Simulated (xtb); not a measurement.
**C3H3IO (SMILES CC1=C(I)O1): GFN2-xTB**

Wanted: a geometry optimisation of C3H3IO. 

Program for the calculation: xtb 6.7.1.

5 further runs of the same task are left out: 5 set aside as unsound or not needed.

### 1 The molecule

C3H3IO has 8 atoms, charge 0, and is taken as a singlet. As SMILES, `CC1=C(I)O1`. The coordinates come from a GFN2-xTB relaxation. The run starts from this shape.

Bond lengths: C1–C2 1.448 Å, C2–C3 1.278 Å, C3–I4 2.029 Å, C2–O5 1.488 Å, C3–O5 1.457 Å, C1–H6 1.090 Å, C1–H7 1.091 Å, C1–H8 1.088 Å. Some angles: C1–C2–C3 164.2°, C1–C2–O5 132.8°, C3–C2–O5 63.0°, C2–C3–I4 160.1°, C2–C3–O5 65.6°, I4–C3–O5 134.3°, C2–O5–C3 51.4°, C2–C1–H6 109.7°, C2–C1–H7 109.8°, C2–C1–H8 109.6°.

### 2 A geometry optimisation at GFN2-xTB

Input file xtb.inp:

```
$chrg 0
$spin 0
$end
```

Input file struc.xyz:

```xyz
8

C      0.185880    -0.640570     1.033130
C      0.041480     0.188240    -0.144900
C     -0.312840     0.666820    -1.275510
I     -1.325470     0.891590    -3.019820
O      0.725660     1.430360    -0.596550
H     -0.007950    -0.046030     1.926450
H      1.207200    -1.018800     1.095050
H     -0.513950    -1.471600     0.982130
```

Run with:

```sh
$ xtb struc.xyz -I xtb.inp --gfn 2 --opt vtight > run.log 2> xtb.err
```

Output:

```text
* xtb version 6.7.1
[...]
          :  # basis functions                  29          :
[...]
          :  # electrons                        28          :
[...]
          :  Hamiltonian                  GFN2-xTB          :
[...]
          :  net charge                          0          :
          :  unpaired electrons                  0          :
[...]
   *** convergence criteria satisfied after 12 iterations ***
[...]
   *** GEOMETRY OPTIMIZATION CONVERGED AFTER 9 ITERATIONS ***
[...]
   *** convergence criteria satisfied after 3 iterations ***
[...]
         ::                     SUMMARY                     ::
         :::::::::::::::::::::::::::::::::::::::::::::::::::::
         :: total energy             -15.701159735652 Eh    ::
         :: gradient norm              0.000031131995 Eh/a0 ::
         :: HOMO-LUMO gap              3.254813134251 eV    ::
         ::.................................................::
         :: SCC energy               -15.867238741566 Eh    ::
         :: -> isotropic ES            0.031579477199 Eh    ::
         :: -> anisotropic ES         -0.004141767821 Eh    ::
         :: -> anisotropic XC          0.000964382685 Eh    ::
         :: -> dispersion             -0.004758279248 Eh    ::
         :: repulsion energy           0.166079005914 Eh    ::
         :: add. restraining           0.000000000000 Eh    ::
         :: total charge              -0.000000000000 e     ::
         :::::::::::::::::::::::::::::::::::::::::::::::::::::
[...]
        14        2.0000           -0.3720929             -10.1252 (HOMO)
        15                         -0.2524808              -6.8704 (LUMO)
[...]
     #   Z          covCN         q      C6AA      α(0)
     1   6 C        3.753    -0.107    22.597     6.779
     2   6 C        2.822     0.112    25.525     8.278
     3   6 C        2.788     0.152    24.692     8.140
     4  53 I        0.994    -0.024   373.638    33.368
     5   8 O        1.686    -0.394    20.728     6.147
     6   1 H        0.924     0.093     1.853     2.129
     7   1 H        0.924     0.093     1.853     2.129
     8   1 H        0.925     0.076     2.025     2.225
[...]
     #   Z sym  total        # sym  WBO       # sym  WBO       # sym  WBO
 ---------------------------------------------------------------------------
     1   6 C    3.987 --     2 C    1.071     8 H    0.967     7 H    0.950
                             6 H    0.950
     2   6 C    3.910 --     3 C    1.891     1 C    1.071     5 O    0.833
                             4 I    0.101
     3   6 C    3.907 --     2 C    1.891     4 I    1.048     5 O    0.881
     4  53 I    1.222 --     3 C    1.048     2 C    0.101
     5   8 O    1.805 --     3 C    0.881     2 C    0.833
     6   1 H    0.991 --     1 C    0.950
     7   1 H    0.991 --     1 C    0.950
     8   1 H    0.994 --     1 C    0.967
 ---------------------------------------------------------------------------
[...]
molecular dipole:
                 x           y           z       tot (Debye)
 q only:       -0.466      -1.140       0.652
   full:       -0.237      -1.079       0.921       3.656
molecular quadrupole (traceless):
[...]
          | TOTAL ENERGY              -15.701159735652 Eh   |
          | GRADIENT NORM               0.000031131995 Eh/α |
          | HOMO-LUMO GAP               3.254813134251 eV   |
           -------------------------------------------------
[...]
```

Standard error:

```text
normal termination of xtb
```

It also wrote xtbopt.xyz:

```text
8
 energy: -15.701159735652 gnorm: 0.000031131995 xtb: 6.7.1
C            0.18617714213213       -0.64176430928338        1.03365679812041
C            0.04275095556180        0.17996880250852       -0.14915136457349
C           -0.31801004949000        0.67600027784814       -1.27014743505499
I           -1.32348390170177        0.89285839229359       -3.01982218095089
O            0.72820752645607        1.42845501230876       -0.60292792535347
H           -0.01509305297070       -0.04449916504129        1.92374372249924
H            1.20885293871459       -1.01458834714488        1.10158334680028
H           -0.50939155870212       -1.47642066348946        0.98304503851290
```

Run time: 0.15 s. Hardware: 1 thread of Intel Xeon at 2.50GHz (Skylake/Cascade Lake), shared host.

Step by step:

| step | energy from the first frame kept (eV) |
| --- | --- |
| 0 | 0.0000 |
| 1 | -0.0001 |
| 2 | -0.0001 |
| 3 | -0.0001 |
| 4 | -0.0001 |
| 5 | -0.0001 |
| 6 | -0.0002 |
| 7 | -0.0002 |
| 8 | -0.0002 |

After the run. Bond lengths: C1–C2 1.447 Å, C2–C3 1.278 Å, C3–I4 2.030 Å, C2–O5 1.495 Å, C3–O5 1.451 Å, C1–H6 1.091 Å, C1–H7 1.091 Å, C1–H8 1.088 Å. Some angles: C1–C2–C3 164.9°, C1–C2–O5 132.6°, C3–C2–O5 62.5°, C2–C3–I4 159.7°, C2–C3–O5 66.1°, I4–C3–O5 134.3°, C2–O5–C3 51.4°, C2–C1–H6 109.7°, C2–C1–H7 109.7°, C2–C1–H8 109.5°.

### 3 Summary of results

At GFN2-xTB:

```
                      quantity          value
       total energy at the end   -15.70116 Eh
                 dipole moment         3.66 D
                   HOMO energy      -10.13 eV
                   LUMO energy       -6.87 eV
                 HOMO–LUMO gap        3.25 eV
             dispersion energy  -12.49 kJ/mol
mean polarisability (D4 model)     69.2 bohr³
```

In words: At the final geometry: Bond lengths: C1–C2 1.447 Å, C2–C3 1.278 Å, C3–I4 2.030 Å, C2–O5 1.495 Å, C3–O5 1.451 Å, C1–H6 1.091 Å, C1–H7 1.091 Å, C1–H8 1.088 Å. Some angles: C1–C2–C3 164.9°, C1–C2–O5 132.6°, C3–C2–O5 62.5°, C2–C3–I4 159.7°, C2–C3–O5 66.1°, I4–C3–O5 134.3°, C2–O5–C3 51.4°, C2–C1–H6 109.7°, C2–C1–H7 109.7°, C2–C1–H8 109.5°. The optimisation took 9 steps and changed the energy by -0.000 eV.
